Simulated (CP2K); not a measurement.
**C2H8SSi2 (SMILES [SiH3]/C=C/[SiH2]S) at PM6**

What is the energy difference between two shapes of C2H8SSi2 at PM6? 

Program for the calculation: CP2K 2026.2.

4 further runs of the same task are left out: 1 that didn't finish, 3 set aside as unsound or not needed.

## 1. The molecule

C2H8SSi2: 13 atoms, total charge 0, spin state singlet. As SMILES, `[SiH3]/C=C/[SiH2]S`. Geometry: relaxed at GFN2-xTB. This is one conformer, not always the lowest.

Bond lengths: Si1–C2 1.884 Å, C2–C3 1.332 Å, C3–Si4 1.881 Å, Si4–S5 2.156 Å, Si1–H6 1.464 Å, Si1–H7 1.466 Å, Si1–H8 1.464 Å, C2–H9 1.086 Å, C3–H10 1.084 Å, Si4–H11 1.461 Å, Si4–H12 1.456 Å, S5–H13 1.324 Å. Some angles: Si1–C2–C3 125.7°, C2–C3–Si4 125.8°, C3–Si4–S5 109.6°, Si1–C2–H9 116.6°, C3–C2–H9 117.8°, C2–Si1–H6 108.7°, C2–Si1–H7 108.3°, C2–Si1–H8 109.2°, C2–C3–H10 118.4°, Si4–C3–H10 115.8°.

## 2. A single-point energy at PM6

Input file gas.inp:

```
&FORCE_EVAL
  METHOD Quickstep
  &DFT
    &QS
      METHOD PM6
      EPS_DEFAULT 1.0E-10
      &SE
        &COULOMB
          CUTOFF [angstrom] 50
          RC_RANGE [angstrom] 0
        &END
        &EXCHANGE
          CUTOFF [angstrom] 50
          RC_RANGE [angstrom] 0
        &END
      &END
    &END
    ! isolated system
    &POISSON
      PERIODIC NONE
      POISSON_SOLVER ANALYTIC
    &END
    &SCF
      SCF_GUESS ATOMIC
      EPS_SCF 1.0E-06
      MAX_SCF 150
      &DIAGONALIZATION
        ALGORITHM STANDARD
      &END
      &MIXING
        METHOD DIRECT_P_MIXING
        ALPHA 0.4
      &END
    &END
    &PRINT
      &MOMENTS
        PERIODIC F
        REFERENCE COM
        MAX_MOMENT 1
      &END
      &MO ON
        ENERGIES T
        OCCUPATION_NUMBERS T
        NDIGITS 6
        &EACH
          QS_SCF 0
        &END
        ADD_LAST NUMERIC
      &END
      &HIRSHFELD OFF
      &END
    &END
  &END
  &SUBSYS
    &CELL
      ABC 20.8 21.6 21.9
      PERIODIC NONE
    &END
    &COORD
      Si     9.353100     9.144360    12.518705
      C      9.937350    10.552970    11.412605
      C     10.905170    10.474490    10.500625
      Si    11.496700    11.881390     9.400565
      S     10.252240    13.614560     9.710645
      H      9.396480     9.592760    13.912025
      H      7.975940     8.806190    12.146615
      H     10.226380     7.985440    12.325705
      H      9.434340    11.507400    11.535465
      H     11.417100     9.527250    10.372315
      H     11.390260    11.522180     7.987975
      H     12.824060    12.362430     9.754505
      H      9.114460    13.049750     9.336475
    &END
  &END
&END

&GLOBAL
  PROJECT gas
  RUN_TYPE ENERGY
  PRINT_LEVEL MEDIUM
&END
```

The run is started by

```
OMP_NUM_THREADS=1 cp2k.psmp gas.inp > gas.out
```

The program printed:

```text
CP2K| version string:                                       CP2K version 2026.2
[...]
 GLOBAL| Method name                                                        CP2K
[...]
 GLOBAL| Run type                                                         ENERGY
[...]
                             - Atoms:                                         13
[...]
                             - Spherical basis functions:                     43
[...]
 Number of electrons:                                                         30
[...]
     1 P_Mix/Diag. 0.40E+00    0.0     0.78718924       -17.6628830016 -1.77E+01
[...]
    22 DIIS/Diag.  0.50E-06    0.0     0.00000077       -24.7716225499 -3.18E-12
  *** SCF run converged in    22 steps ***
  Core-core repulsion energy [eV]:                           1789.44294773884621
  Core Hamiltonian energy [eV]:                             -1023.47001220924278
  Two-electron integral energy [eV]:                        -2880.08613097110720
  Electronic energy [eV]:                                   -2463.51307769479672
  Total energy [eV]:                                         -674.07012995595016
  Atomic reference energy [eV]:                               674.15405797883795
  Heat of formation [kcal/mol]:                                 1.93542633958237
[...]
 SE_DIPOLE| Moment [Debye]         -0.17349014       2.12667752       0.29599133
 SE_DIPOLE| Derivative [a.u.]       0.00000000       0.00000000       0.00000000
 ENERGY| Total FORCE_EVAL ( QS ) energy [hartree]            -24.771622549932907
[...]
```

It took 0.44 s on 1 thread of Arm Neoverse N1, shared host; peak memory 0.14 GiB.

## 3. The distorted shape

Input file mol.inp:

```
&FORCE_EVAL
 METHOD QUICKSTEP
 &DFT
  CHARGE 0
  MULTIPLICITY 1
  &QS
   METHOD PM6
   EPS_DEFAULT 1.0E-10
   &SE
    &COULOMB
     CUTOFF [angstrom] 50
     RC_RANGE [angstrom] 0
    &END
    &EXCHANGE
     CUTOFF [angstrom] 50
     RC_RANGE [angstrom] 0
    &END
   &END
  &END
  &POISSON
   PERIODIC NONE
   POISSON_SOLVER ANALYTIC
  &END
  &SCF
   SCF_GUESS ATOMIC
   EPS_SCF 1.0E-06
   MAX_SCF 150
   &DIAGONALIZATION
    ALGORITHM STANDARD
   &END
   &MIXING
    METHOD DIRECT_P_MIXING
    ALPHA 0.4
   &END
  &END
  &PRINT
   &MOMENTS
    PERIODIC F
    REFERENCE COM
    MAX_MOMENT 1
   &END
   &MO ON
    ENERGIES T
    OCCUPATION_NUMBERS T
    NDIGITS 6
    &EACH
     QS_SCF 0
    &END
    ADD_LAST NUMERIC
   &END
   &HIRSHFELD OFF
   &END
  &END
 &END
 &SUBSYS
  &CELL
   ABC [angstrom] 21.1 21.6 22
   PERIODIC NONE
  &END
  &COORD
   Si     9.495512     9.115593    12.541308
   C     10.016548    10.308782    11.280208
   C     10.978242    10.544330    10.538940
   Si    11.605774    11.699440     9.420570
   S     10.236720    13.618480     9.765140
   H      9.524202     9.560808    13.999118
   H      8.022611     8.668947    12.045532
   H     10.358328     7.981520    12.257132
   H      9.509272    11.393793    11.412804
   H     11.444702     9.403113    10.465738
   H     11.423114    11.453162     8.000882
   H     13.077390    12.452537     9.710288
   H      9.301986    12.896509     9.198256
  &END
 &END
&END

&GLOBAL
 PROJECT_NAME mol
 RUN_TYPE ENERGY
 PRINT_LEVEL MEDIUM
&END
```

The run is started by

```
OMP_NUM_THREADS=1 cp2k.psmp -i mol.inp -o mol.out
```

The program printed:

```text
CP2K| version string:                                       CP2K version 2026.2
[...]
 GLOBAL| Method name                                                        CP2K
[...]
 GLOBAL| Run type                                                         ENERGY
[...]
                             - Atoms:                                         13
[...]
                             - Spherical basis functions:                     43
[...]
 Number of electrons:                                                         30
[...]
     1 P_Mix/Diag. 0.40E+00    0.0     0.76172348       -17.7056282275 -1.77E+01
[...]
    22 DIIS/Diag.  0.36E-06    0.0     0.00000065       -24.6807801332 -2.05E-12
  *** SCF run converged in    22 steps ***
  Core-core repulsion energy [eV]:                           1788.28405180217919
  Core Hamiltonian energy [eV]:                             -1023.41408926189206
  Two-electron integral energy [eV]:                        -2872.93628924809036
  Electronic energy [eV]:                                   -2459.88223388593724
  Total energy [eV]:                                         -671.59818208375805
  Atomic reference energy [eV]:                               674.15405797883795
  Heat of formation [kcal/mol]:                                58.93990300068496
[...]
 SE_DIPOLE| Moment [Debye]         -1.09510289       3.81405903      -0.41239351
 SE_DIPOLE| Derivative [a.u.]       0.00000000       0.00000000       0.00000000
 ENERGY| Total FORCE_EVAL ( QS ) energy [hartree]            -24.680780133199420
[...]
```

Wall time 0.46 s (1 thread of Arm Neoverse N1, shared host); peak memory 0.14 GiB.

## 4. Results

At PM6:

| quantity | value |
| --- | --- |
| first shape: total energy | -24.77162 Eh |
| first shape: dipole moment | 2.15 D |
| first shape: HOMO energy | -9.24 eV |
| first shape: heat of formation | 1.9 kcal/mol |
| distorted shape: total energy | -24.68078 Eh |
| distorted shape: dipole moment | 3.99 D |
| distorted shape: HOMO energy | -8.74 eV |
| distorted shape: heat of formation | 58.9 kcal/mol |
| energy change with the atoms displaced | 2.472 eV |

In words: With the atoms displaced the energy rises by 2.47 eV (239 kJ/mol). The first shape isn't relaxed at this level, so the change isn't measured from a minimum.
